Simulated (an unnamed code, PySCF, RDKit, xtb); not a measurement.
# GaSiNF−: a search for the lowest isomer, part 2 of 2

Given the formula GaSiNF− (charge -1) and nothing else, which arrangement of the atoms is the most stable in the gas at 298.15 K, and what are its properties?

xtb, the unnamed code and PySCF; isolated molecules.

### Step 11. c757 at CCSD(T)/def2-SVPD

File input.yaml:

```yaml
crystal:
  periodic: [false, false, false]
  atoms:
    - {symbol: F, position_ang: [0.434804, -0.382419, -2.142827]}
    - {symbol: Ga, position_ang: [0.901767, 0.971993, -0.920191]}
    - {symbol: N, position_ang: [-0.133709, 0.258991, 0.633843]}
    - {symbol: Si, position_ang: [-0.817302, -0.011814, 2.032475]}
basis:
  gaussian:
    orbitals: def2-SVPD
total_charge: -1
correlation:
  method: ccsd_t
  frozen_orbitals: {F: 1, Ga: 9, Si: 5, "N": 1}
```

On the command line:

```
$ dft run input.yaml --threads 1 --pin off --max-ram 2610MiB --events-out events.jsonl --progress --plain --runs-dir runs
```

What it wrote (excerpt; [...] marks lines left out):

```text
Warning: RAYON_NUM_THREADS=1 ignored (pool sized by the plan → 1); use --threads N
Functional definition: HF
  name "HF"
[...]
1006 factors; integrals over basis functions are off by at most 3.6e-4 eV
[...]
mean field -64373.38412896 eV, -2365.6782328922 hartree, gradient 1.4e-6 eV, S^2 0.000000; 1 other end points of the search recorded, 0 dependent functions left out; unrestricted orbitals would lower it
[...]
16 core orbitals not correlated: weight in the atoms' cores, before any rotation towards them, 1.000 or more for the frozen orbitals, at most 0.000 for the correlated occupied ones
reference -64373.38412896 eV, -2365.6782328922 hartree; 15, 15 occupied and 74, 74 virtual orbitals, 1006 factors
second order -18.73807226 eV of doubles, -0.00000000 eV of singles
cycle   1  -17.63584263 eV  change     1.1e0 eV  update   1.8e-1
[...]
cycle  12  -18.60080527 eV  change   -3.5e-6 eV  update   7.1e-6
perturbative correction -0.83398107 eV, -0.0306482390 hartree
Total energy: -64392.81891529 eV, -2366.3924481167 hartree
```

Run time: 15 s. Hardware: 1 thread of Arm Neoverse V2, shared host.

For c757, c967a the log finds that unrestricted Hartree-Fock orbitals lie lower, a sign to watch the closed-shell reference there.

### Step 12. Free energies and the winner

Energies in kcal/mol from c592a; G adds the thermal terms to the CCSD(T)/def2-SVPD + MP2/def2-TZVPPD - MP2/def2-SVPD energy. The columns left of the relaxed level are at the tight-binding geometries.

```csv
label,SMILES,spin,GFN2-xTB,HF/STO-3G,r2SCAN-D4/def2-SVPD,PBE0-D3(BJ)/def2-SVPD,HF/def2-SVPD,MP2/def2-SVPD,CCSD(T)/def2-SVPD + MP2/def2-TZVPPD - MP2/def2-SVPD,G,share at equilibrium,T1
c592a,F/[Si-]=[N]/[Ga],singlet,0.0,0.0,0.0,0.0,0.0,0.0,0.0,0.0,100.0 %,0.019
c757,[F][Ga][N][Si] ‡,singlet,-34.5,47.1,21.0,15.9,16.9,8.0,13.6,13.1,< 0.1 %,0.021
c967a,[N][Si][Ga][F] ‡,singlet,-30.7,75.1,43.3,46.1,58.3,38.1,43.1,38.9,< 0.1 %,0.021
```

‡ marks the bonded skeleton alone, with all bonds drawn single: no Lewis structure was assigned that passes a check against the bond lengths.

Lowest found: c592a, `F/[Si-]=[N]/[Ga]`, a singlet of point group Cs. Bond lengths: Ga2–N3 1.790 Å, F1–Si4 1.724 Å, N3–Si4 1.650 Å. Angles: Ga2–N3–Si4 169.2°, F1–Si4–N3 107.3°.

```xyz
4

F     0.5956    0.1024   -0.7018
Ga   -1.7537    2.7075    1.9430
N    -1.2304    1.6205    0.6210
Si   -1.0396    0.6471   -0.6978
```

### Step 13. Density, orbitals and dipole (PBE0/def2-TZVPD)

File input.yaml:

```yaml
basis:
  gaussian: {orbitals: def2-TZVPD}
crystal:
  periodic: [false, false, false]
  atoms:
    - symbol: F
      position_ang: [0.595635, 0.102427, -0.701796]
    - symbol: Ga
      position_ang: [-1.753667, 2.707492, 1.943027]
    - symbol: "N"
      position_ang: [-1.230383, 1.620463, 0.620955]
    - symbol: Si
      position_ang: [-1.039558, 0.647075, -0.697777]
hamiltonian: {xc: {name: PBE0}}
output: {forces: true, orbitals: {seedname: orbitals}}
total_charge: -1
```

On the command line:

```
$ dft run input.yaml --threads 1 --pin off --max-ram 2610MiB --events-out events.jsonl --progress --plain --runs-dir runs
```

What it wrote (excerpt; [...] marks lines left out):

```text
Warning: RAYON_NUM_THREADS=1 ignored (pool sized by the plan → 1); use --threads N
[... 2 set-up lines as earlier in the session ...]
[...]
1096 factors; their error is unknown
[...]
mean field -64453.03665083 eV, -2368.6054090805 hartree, gradient 5.6e-5 eV, S^2 0.000000; 0 other end points of the search recorded, 0 dependent functions left out
[...]
reference -64453.03668299 eV, -2368.6054102624 hartree; 31, 31 occupied and 143, 143 virtual orbitals, 1096 factors
Total energy: -64453.03668299 eV, -2368.6054102624 hartree
Atom 0 at     0.595635     0.102427    -0.701796 Å, force    -0.824391     0.256829    -0.023675 eV/Å
Atom 1 at    -1.753667     2.707492     1.943027 Å, force     0.001313    -0.024405    -0.034613 eV/Å
Atom 2 at    -1.230383     1.620463     0.620955 Å, force     0.043435    -0.296574    -0.409047 eV/Å
Atom 3 at    -1.039558     0.647075    -0.697777 Å, force     0.779643     0.064149     0.467335 eV/Å
Dipole moment:    -0.196183     0.384435     0.462425 e Å
```

It took 6.6 s on 1 thread of Arm Neoverse V2, shared host.

### Step 14. Frequencies after a tight-binding relaxation (GFN2-xTB)

File start.xyz:

```xyz
4
c592a
F      0.595635     0.102427    -0.701796
Ga    -1.753667     2.707492     1.943027
N     -1.230383     1.620463     0.620955
Si    -1.039558     0.647075    -0.697777
```

On the command line:

```
$ xtb start.xyz --gfn 2 --ohess tight --chrg -1
```

What it wrote (excerpt; [...] marks lines left out):

```text
* xtb version 6.7.1
[...]
          :  # basis functions                  28          :
[...]
          :  # electrons                        20          :
[...]
          :  Hamiltonian                  GFN2-xTB          :
[...]
          :  net charge                         -1          :
          :  unpaired electrons                  0          :
[...]
   *** convergence criteria satisfied after 13 iterations ***
[...]
   *** GEOMETRY OPTIMIZATION CONVERGED AFTER 12 ITERATIONS ***
[...]
   *** convergence criteria satisfied after 3 iterations ***
[...]
         ::                     SUMMARY                     ::
         :::::::::::::::::::::::::::::::::::::::::::::::::::::
         :: total energy             -10.795703853481 Eh    ::
         :: gradient norm              0.000155066436 Eh/a0 ::
         :: HOMO-LUMO gap              2.575475370255 eV    ::
         ::.................................................::
         :: SCC energy               -10.836504833611 Eh    ::
         :: -> isotropic ES            0.187083399913 Eh    ::
         :: -> anisotropic ES          0.011245609269 Eh    ::
         :: -> anisotropic XC         -0.005886000969 Eh    ::
         :: -> dispersion             -0.003026944790 Eh    ::
         :: repulsion energy           0.040800980130 Eh    ::
         :: add. restraining           0.000000000000 Eh    ::
         :: total charge              -1.000000000000 e     ::
         :::::::::::::::::::::::::::::::::::::::::::::::::::::
[...]
        10        2.0000           -0.0854541              -2.3253 (HOMO)
        11                          0.0091928               0.2501 (LUMO)
[...]
     #   Z          covCN         q      C6AA      α(0)
     1   9          0.687    -0.526    15.240     4.609
     2  31          0.835    -0.212   341.137    47.245
     3   7          1.631    -0.530    34.941     8.711
     4  14          1.533     0.268   194.979    29.758
[...]
molecular dipole:
                 x           y           z       tot (Debye)
 q only:        0.790      -2.492      -1.083
   full:        1.258      -2.067      -0.243       6.182
molecular quadrupole (traceless):
[...]
          | TOTAL ENERGY              -10.795703853480 Eh   |
          | TOTAL ENTHALPY            -10.783799981821 Eh   |
          | TOTAL FREE ENERGY         -10.821745192606 Eh   |
          | GRADIENT NORM               0.000155098413 Eh/α |
[...]
```

### Step 15. Electronic excitations (TD-PBE0/def2-SVPD)

An in-house driver calls PySCF's response routines at TD-PBE0/def2-SVPD; it has no typed input.

What it wrote:

```text
coarse grid: 24248 points
cycle   1  E = -2367.8634879429  dE = -3.231e-01  |g| = 9.627e-01  |ddm| = 2.968e+00
cycle   2  E = -2366.2331422996  dE =  1.630e+00  |g| = 2.412e+00  |ddm| = 3.810e+00
cycle   3  E = -2368.0450829147  dE = -1.812e+00  |g| = 3.509e-01  |ddm| = 3.112e+00
cycle   4  E = -2368.0691716019  dE = -2.409e-02  |g| = 2.241e-01  |ddm| = 5.745e-01
cycle   5  E = -2368.0782748956  dE = -9.103e-03  |g| = 5.653e-02  |ddm| = 1.992e-01
cycle   6  E = -2368.0791914682  dE = -9.166e-04  |g| = 1.173e-02  |ddm| = 9.182e-02
cycle   7  E = -2368.0792308705  dE = -3.940e-05  |g| = 3.529e-03  |ddm| = 1.771e-02
cycle   8  E = -2368.0792334524  dE = -2.582e-06  |g| = 1.368e-03  |ddm| = 6.739e-03
final grid: 47816 points
cycle   9  E = -2368.0793023976  dE =  1.689e-06  |g| = 3.011e-03  |ddm| = 4.283e-03
cycle  10  E = -2368.0792915093  dE =  1.089e-05  |g| = 7.260e-03  |ddm| = 9.221e-03
cycle  11  E = -2368.0793044624  dE = -1.295e-05  |g| = 6.260e-04  |ddm| = 6.486e-03
cycle  12  E = -2368.0793045243  dE = -6.196e-08  |g| = 3.079e-05  |ddm| = 7.268e-04
cycle  13  E = -2368.0793045245  dE = -1.673e-10  |g| = 6.479e-06  |ddm| = 3.260e-05
converged SCF energy = -2368.0793045245

Static polarisability (au): isotropic 102.558, principal 80.910 81.734 145.031

Singlet excitations
state   eV       nm        f      main configurations
  1   3.1757    390.4   0.04207   H->L 0.95
  2   3.7360    331.9   0.07005   H->L+1 0.94
  3   3.8084    325.6   0.05481   H-1->L 0.90
  4   4.3482    285.1   0.05466   H-1->L+1 0.41, H-2->L 0.34, H->L+2 0.20
  5   4.4288    279.9   0.05047   H->L+2 0.74, H-1->L+1 0.20
  6   4.4453    278.9   0.01255   H->L+3 0.86
  7   4.7197    262.7   0.00051   H-2->L+1 0.95
  8   4.8548    255.4   0.17749   H-2->L 0.44, H-1->L+1 0.24, H->L+4 0.18

Triplet excitations (Tamm-Dancoff, eV): 2.3187 2.9753 2.9832
```

The roots found:

```csv
excited state,energy (eV),strength
1,3.176,0.0421
2,3.736,0.0701
3,3.808,0.0548
4,4.348,0.0547
5,4.429,0.0505
6,4.445,0.0126
7,4.720,0.0005
8,4.855,0.1775
```

### Step 16. NMR shieldings (GIAO PBE0/pcSseg-1)

An in-house driver calls PySCF's response routines at GIAO PBE0/pcSseg-1; it has no typed input.

What it wrote:

```text
coarse grid: 24248 points
cycle   1  E = -2368.0411128286  dE = -3.458e-01  |g| = 1.265e+00  |ddm| = 2.165e+00
cycle   2  E = -2366.3340889492  dE =  1.707e+00  |g| = 2.607e+00  |ddm| = 2.574e+00
cycle   3  E = -2368.1934574592  dE = -1.859e+00  |g| = 6.202e-01  |ddm| = 2.360e+00
cycle   4  E = -2368.2848425088  dE = -9.139e-02  |g| = 2.067e-01  |ddm| = 5.784e-01
cycle   5  E = -2368.2910152069  dE = -6.173e-03  |g| = 9.971e-02  |ddm| = 2.708e-01
cycle   6  E = -2368.2934231205  dE = -2.408e-03  |g| = 1.145e-02  |ddm| = 1.115e-01
cycle   7  E = -2368.2934573212  dE = -3.420e-05  |g| = 3.189e-03  |ddm| = 1.119e-02
cycle   8  E = -2368.2934596579  dE = -2.337e-06  |g| = 1.330e-03  |ddm| = 2.665e-03
final grid: 47816 points
cycle   9  E = -2368.2935386303  dE =  5.021e-07  |g| = 2.167e-03  |ddm| = 2.629e-03
cycle  10  E = -2368.2935360088  dE =  2.622e-06  |g| = 4.214e-03  |ddm| = 4.341e-03
cycle  11  E = -2368.2935393105  dE = -3.302e-06  |g| = 8.058e-04  |ddm| = 2.996e-03
cycle  12  E = -2368.2935394539  dE = -1.434e-07  |g| = 3.851e-05  |ddm| = 5.731e-04
cycle  13  E = -2368.2935394544  dE = -4.757e-10  |g| = 8.558e-06  |ddm| = 5.497e-05
converged SCF energy = -2368.2935394544

GIAO shielding tensors (ppm)
atom      isotropic    diamagn.    paramagn.     s11        s22        s33       span
  0 F      133.015     479.816    -346.800   -147.298    175.640    370.704    518.002
  1 Ga    1515.824    2642.452   -1126.628   1020.124   1084.281   2443.066   1422.942
  2 N     -146.878     326.482    -473.360   -399.577   -263.901    222.844    622.420
  3 Si     294.114     878.953    -584.839      7.774    316.514    558.053    550.279
```

Isotropic shieldings, averaged over atoms that the bond graph makes equivalent (absolute, not shifts):

```csv
atoms,shielding (ppm)
F1,133.0
Ga2,1515.8
N3,-146.9
Si4,294.1
```

### Step 17. One electron fewer at the same geometry (PBE0/def2-TZVPD)

File input.yaml:

```yaml
crystal:
  periodic: [false, false, false]
  atoms:
    - {symbol: F, position_ang: [0.595635, 0.102427, -0.701796]}
    - {symbol: Ga, position_ang: [-1.753667, 2.707492, 1.943027]}
    - {symbol: "N", position_ang: [-1.230383, 1.620463, 0.620955]}
    - {symbol: Si, position_ang: [-1.039558, 0.647075, -0.697777]}
basis:
  gaussian: {orbitals: def2-TZVPD}
hamiltonian: {xc: pbe0}
magnetization: {spin_polarized: true, initial_magnetization: 1}
```

On the command line:

```
$ dft run input.yaml --threads 1 --pin off --max-ram 2610MiB --events-out events.jsonl --progress --plain --runs-dir runs
```

What it wrote (excerpt; [...] marks lines left out):

```text
Warning: RAYON_NUM_THREADS=1 ignored (pool sized by the plan → 1); use --threads N
[... 7 set-up lines as earlier in the session ...]
1096 factors; their error is unknown
mean field evaluation 1: about -64434.8770 eV, gradient 6.1e1 eV
mean field evaluation 2: about -64313.0047 eV, gradient 1.3e2 eV
mean field evaluation 4: about -64445.4556 eV, gradient 2.5e1 eV
mean field evaluation 8: about -64449.9347 eV, gradient 1.3e0 eV
mean field evaluation 16: about -64450.1582 eV, gradient 1.2e-2 eV
mean field evaluation 32: about -64449.9190 eV, gradient 1.1e0 eV
mean field -64450.15815559 eV, -2368.4996263316 hartree, gradient 3.3e-5 eV, S^2 0.766545; 4 other end points of the search recorded, 0 dependent functions left out
reference -64450.15819127 eV, -2368.4996276429 hartree; 31, 30 occupied and 143, 144 virtual orbitals, 1096 factors
Total energy: -64450.15819127 eV, -2368.4996276429 hartree
```

Wall time 22 s (1 thread of Arm Neoverse V2, shared host); peak memory 0.51 GiB.

Difference from the parent: 2.88 eV.

### Step 18. The triplet at the same geometry (PBE0/def2-TZVPD)

File input.yaml:

```yaml
basis:
  gaussian:
    orbitals: def2-TZVPD
crystal:
  periodic: [false, false, false]
  atoms:
    - {symbol: F, position_ang: [0.595635, 0.102427, -0.701796]}
    - {symbol: Ga, position_ang: [-1.753667, 2.707492, 1.943027]}
    - {symbol: "N", position_ang: [-1.230383, 1.620463, 0.620955]}
    - {symbol: Si, position_ang: [-1.039558, 0.647075, -0.697777]}
hamiltonian:
  xc: pbe0
magnetization:
  spin_polarized: true
  initial_magnetization: 2
total_charge: -1
```

On the command line:

```
$ dft run input.yaml --threads 1 --pin off --max-ram 2610MiB --events-out events.jsonl --progress --plain --runs-dir runs
```

What it wrote (excerpt; [...] marks lines left out):

```text
Warning: RAYON_NUM_THREADS=1 ignored (pool sized by the plan → 1); use --threads N
[... 7 set-up lines as earlier in the session ...]
1096 factors; their error is unknown
mean field evaluation 1: about -64442.2420 eV, gradient 4.2e1 eV
mean field evaluation 2: about -64372.2109 eV, gradient 1.1e2 eV
mean field evaluation 4: about -64449.2025 eV, gradient 1.6e1 eV
mean field evaluation 8: about -64450.4864 eV, gradient 5.8e-1 eV
mean field evaluation 16: about -64450.7083 eV, gradient 1.6e-2 eV
mean field evaluation 32: about -64450.5529 eV, gradient 9.3e-1 eV
mean field -64450.70832905 eV, -2368.5198448333 hartree, gradient 1.2e-5 eV, S^2 2.015356; 6 other end points of the search recorded, 0 dependent functions left out
reference -64450.70836225 eV, -2368.5198460536 hartree; 32, 30 occupied and 142, 144 virtual orbitals, 1096 factors
Total energy: -64450.70836225 eV, -2368.5198460536 hartree
```

Run time: 20 s. Hardware: 1 thread of Arm Neoverse V2, shared host; peak memory 0.51 GiB.

It lies 2.33 eV above the singlet.

### Step 19. Stability of the closed-shell solution (PBE0/def2-SVP)

File geometry.xyz:

```xyz
4

F      0.595635     0.102427    -0.701796
Ga    -1.753667     2.707492     1.943027
N     -1.230383     1.620463     0.620955
Si    -1.039558     0.647075    -0.697777
```

File job.py:

```python
# F/[Si-]=[N]/[Ga]
from pyscf import gto, dft

mol = gto.Mole()
mol.atom = 'geometry.xyz'
mol.max_memory = 1860
mol.verbose = 3
mol.basis = 'def2-svp'
mol.charge = -1
mol.build()

mf = dft.RKS(mol, xc='pbe0')
mf = mf.density_fit(auxbasis='def2-universal-jkfit')
mf.grids.level = 3
mf.max_cycle = 100
mf.kernel()
if not mf.converged:
    mf = mf.newton().run(mf.mo_coeff, mf.mo_occ)

e_final = mf.e_tot
print('E(%s) = %.9f' % ('PBE0', e_final))
mo_i, mo_e, stable_i, stable_e = mf.stability(internal=True, external=True, return_status=True)
print('stable: internal', stable_i, 'external', stable_e)
```

On the command line:

```
$ OMP_NUM_THREADS=1 python job.py
```

What it wrote:

```text
converged SCF energy = -2368.05192645363
E(PBE0) = -2368.051926454
<class 'pyscf.df.df_jk.DFRKS'> wavefunction is stable in the internal stability analysis
<class 'pyscf.df.df_jk.DFRKS'> wavefunction is stable in the real -> complex stability analysis
<class 'pyscf.df.df_jk.DFRKS'> wavefunction is stable in the RHF/RKS -> UHF/UKS stability analysis
stable: internal True external True
```

### Step 20. Summary of results

The summary covers parts 1 to 2.

| quantity | value |
| --- | --- |
| lowest structure found | F/[Si-]=[N]/[Ga], singlet, Cs |
| next finalist | [F][Ga][N][Si] ‡, singlet, 13.1 kcal/mol higher in G |
| share at equilibrium, among the finalists | 100.0 % |
| funnel | 21 starts, 9 minima at GFN2-xTB, 8 screening runs, 3 relaxed, 3 ranked |
| harmonic wavenumbers, lowest and highest (PBE0-D3(BJ)/def2-SVPD) | 55 and 1183 cm⁻¹ |
| rotational constants, same geometry | 0.7176, 0.04144, 0.03918 cm⁻¹ |
| HOMO energy (PBE0/def2-TZVPD) | -1.23 eV |
| LUMO energy (PBE0/def2-TZVPD) | 2.93 eV |
| HOMO–LUMO gap (to an unbound level, set by the basis) (PBE0/def2-TZVPD) | 4.16 eV |
| lowest excitation (TD-PBE0/def2-SVPD) | 3.18 eV (f = 0.042) |
| strongest of the states computed, same level | 4.85 eV (f = 0.177) |
| lowest triplet excitation, same level, Tamm-Dancoff | 2.32 eV |
| vertical detachment energy | 2.88 eV |
| vertical triplet less singlet | +2.33 eV |

**Reading.** `F/[Si-]=[N]/[Ga]` comes out lowest. Among the finalists first place is clear (13.1 kcal/mol); structures outside the list aren't covered. r2SCAN-D4/def2-SVPD, PBE0-D3(BJ)/def2-SVPD, HF/def2-SVPD and MP2/def2-SVPD already put its bonding pattern lowest among the structures in one piece; GFN2-xTB favours the singlet [F][Ga][N][Si] ‡; HF/STO-3G favours the triplet [N][Si][Ga][F] ‡ (c537a, not a finalist). A large T1 diagnostic among the finalists warns that one reference determinant may not suffice. It concerns: the finalist [F][Ga][N][Si] ‡ (singlet); the finalist [N][Si][Ga][F] ‡ (singlet). In an anion, excitations above the detachment energy lie in the continuum and hang on the basis, so they needn't be bound states. Lowest found is not proven lowest: the search is finite, and each finalist counts with one conformer.

‡ marks the bonded skeleton alone, with all bonds drawn single: no Lewis structure was assigned that passes a check against the bond lengths.
